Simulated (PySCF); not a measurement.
# ZnC (triplet) at other levels of theory

Starting from one script, swap the method and compare what comes out for ZnC (triplet).

The runs use PySCF 2.14.0; each script names its method and basis.

2 further runs of the same task are left out: 2 that didn't finish.

**1. Where the work starts**

ZnC (triplet): 2 atoms, charge 0, spin multiplicity 3.

Bond lengths: Zn1–C2 1.900 Å.

**2. Base script**

File input.py:

```python
from pyscf import gto, scf, mp

mol = gto.M(
    atom='Zn 0 0 0; C 0 0 1.9',
    basis='def2-svp',
    charge=0,
    spin=2,
    symmetry=True,
    verbose=3,
)
mf = scf.UHF(mol)
mf = mf.density_fit(auxbasis='def2-universal-jkfit')
mf.kernel()
mp.MP2(mf, frozen=6).kernel()
mf.dip_moment()
print('orbital energies (hartree):', [e[max(0, n-3):n+3].round(4) for e, n in zip(mf.mo_energy, mol.nelec)])
```

Started as:

```console
$ OMP_NUM_THREADS=1 python input.py
```

The log of this run is left out.

It gives: E(SCF) = -1815.185992 Eh, E(MP2) − E(SCF) = -0.44267 Eh, ⟨S²⟩ = 2.042, μ = 3.52 D (of the SCF density).

The bond length is a typed value, not an optimised one. The triplet is typed in the script; nothing here shows that it is the ground state.

**3. Frozen orbitals none**

Edit 1 changes frozen orbitals: 6 → none.

Edit input.py of step 2 so:

```diff
@@ -13,3 +13,3 @@
 mf.kernel()
-mp.MP2(mf, frozen=6).kernel()
+mp.MP2(mf).kernel()
 mf.dip_moment()
```

Started as:

```console
$ OMP_NUM_THREADS=1 python input.py
```

The program printed:

```text
converged SCF energy = -1815.18599240603  <S^2> = 2.0423517  2S+1 = 3.0281028
E(DFUMP2) = -1815.63421302171  E_corr = -0.448220615673028
E(SCS-DFUMP2) = -1815.59338239461  E_corr = -0.407389988578314
Dipole moment(X, Y, Z, Debye):  0.00000,  0.00000, -3.51983
orbital energies (hartree): [array([-0.3877, -0.3877, -0.3048,  0.0143,  0.1822,  0.189 ]), array([-0.8094, -0.5872, -0.2873,  0.0211,  0.1122,  0.1122])]
```

Run time: 1 s. Hardware: 1 thread of Arm Neoverse V1, shared host.

Outcome: E(SCF) = -1815.185992 Eh (no change), E(MP2) − E(SCF) = -0.44822 Eh, ⟨S²⟩ = 2.042, μ = 3.52 D (of the SCF density).

**4. Frequency run**

Edit 2 changes step after the SCF: mp2 → frequency.

Edit input.py of step 2 so:

```diff
@@ -1,2 +1,3 @@
-from pyscf import gto, scf, mp
+from pyscf import gto, scf
+from pyscf.hessian import thermo
 
@@ -13,3 +14,4 @@
 mf.kernel()
-mp.MP2(mf, frozen=6).kernel()
+hess = mf.Hessian().kernel()
+print('wavenumber (cm^-1) =', thermo.harmonic_analysis(mol, hess)['freq_wavenumber'].round(1))
 mf.dip_moment()
```

Started as:

```console
$ OMP_NUM_THREADS=1 python input.py
```

The program printed:

```text
converged SCF energy = -1815.18599240603  <S^2> = 2.0423517  2S+1 = 3.0281028
wavenumber (cm^-1) = [603.8]
Dipole moment(X, Y, Z, Debye):  0.00000,  0.00000, -3.51983
orbital energies (hartree): [array([-0.3877, -0.3877, -0.3048,  0.0143,  0.1822,  0.189 ]), array([-0.8094, -0.5872, -0.2873,  0.0211,  0.1122,  0.1122])]
```

Wall time 6.1 s (1 thread of Arm Neoverse V1, shared host); peak memory 0.28 GiB.

Result: E(SCF) = -1815.185992 Eh (no change), ⟨S²⟩ = 2.042, μ = 3.52 D, wavenumbers 604 cm⁻¹.

The bond length is a typed value, not an optimised one, so the wavenumber is not that of the minimum.

**5. TDA**

Edit 3 changes step after the SCF: mp2 → tda; number of roots: none → 3.

Edit input.py of step 2 so:

```diff
@@ -1,2 +1,2 @@
-from pyscf import gto, scf, mp
+from pyscf import gto, scf, tdscf
 
@@ -13,3 +13,6 @@
 mf.kernel()
-mp.MP2(mf, frozen=6).kernel()
+td = tdscf.TDA(mf)
+td.nstates = 3
+td.kernel()
+td.analyze()
 mf.dip_moment()
```

Started as:

```console
$ OMP_NUM_THREADS=1 python input.py
```

The program printed:

```text
converged SCF energy = -1815.18599240603  <S^2> = 2.0423517  2S+1 = 3.0281028
Excitation energies (eV)
[0.4662157  1.18536772 1.18536772]

** Excitation energies and oscillator strengths **
Excited State   1:   A1      0.46622 eV   2659.37 nm  f=0.0001
Excited State   2:  E1y      1.18537 eV   1045.96 nm  f=0.0018
Excited State   3:  E1x      1.18537 eV   1045.96 nm  f=0.0018
Dipole moment(X, Y, Z, Debye):  0.00000,  0.00000, -3.51983
orbital energies (hartree): [array([-0.3877, -0.3877, -0.3048,  0.0143,  0.1822,  0.189 ]), array([-0.8094, -0.5872, -0.2873,  0.0211,  0.1122,  0.1122])]
```

Wall time 5.9 s (1 thread of Arm Neoverse V1, shared host).

Result: E(SCF) = -1815.185992 Eh (no change), ⟨S²⟩ = 2.042, μ = 3.52 D, excitations 0.47, 1.19, 1.19 eV.

**6. CISD**

Edit 4 changes step after the SCF: mp2 → cisd; frozen orbitals: 6 → none.

Edit input.py of step 2 so:

```diff
@@ -1,2 +1,2 @@
-from pyscf import gto, scf, mp
+from pyscf import gto, scf, ci
 
@@ -13,3 +13,3 @@
 mf.kernel()
-mp.MP2(mf, frozen=6).kernel()
+ci.CISD(mf).kernel()
 mf.dip_moment()
```

Started as:

```console
$ OMP_NUM_THREADS=1 python input.py
```

The program printed:

```text
converged SCF energy = -1815.18599240603  <S^2> = 2.0423517  2S+1 = 3.0281028

WARN: DF-UCISD for DFHF method <pyscf.df.df_jk.DFSymAdaptedUHF object> is not available. Normal UCISD method is called.

E(UCISD) = -1815.589723885884  E_corr = -0.403731479852028
Dipole moment(X, Y, Z, Debye):  0.00000,  0.00000, -3.51983
orbital energies (hartree): [array([-0.3877, -0.3877, -0.3048,  0.0143,  0.1822,  0.189 ]), array([-0.8094, -0.5872, -0.2873,  0.0211,  0.1122,  0.1122])]
```

Wall time 6.2 s (1 thread of Arm Neoverse V1, shared host).

Result: E(SCF) = -1815.185992 Eh (no change), E(CISD) − E(SCF) = -0.40373 Eh, ⟨S²⟩ = 2.042, μ = 3.52 D (of the SCF density).

**7. All runs together**

```csv
run,E(SCF) (hartree),from base (eV),"gap, α spin (eV)",SCF dipole (D),after the SCF
base,-1815.185992,0,8.68,3.52,"MP2 correlation -12.046 eV, core frozen"
frozen orbitals none,-1815.185992,0.0000,8.68,3.52,MP2 correlation -12.197 eV
frequency run,-1815.185992,0.0000,8.68,3.52,highest mode 604 cm⁻¹
TDA,-1815.185992,0.0000,8.68,3.52,lowest root found 0.47 eV
CISD,-1815.185992,0.0000,8.68,3.52,CISD correlation -10.986 eV
```

Wall time on 1 thread of Arm Neoverse V1, shared host, start-up included: base 1 s; frozen orbitals none 1 s; frequency run 6.1 s; TDA 5.9 s; CISD 6.2 s.

In words: On the same reference and core, CISD gains 10.99 eV in 6.2 s; MP2 reaches 111 % of that in 1 s. The dearest run is “CISD”, at 6.2 s against 1 s.
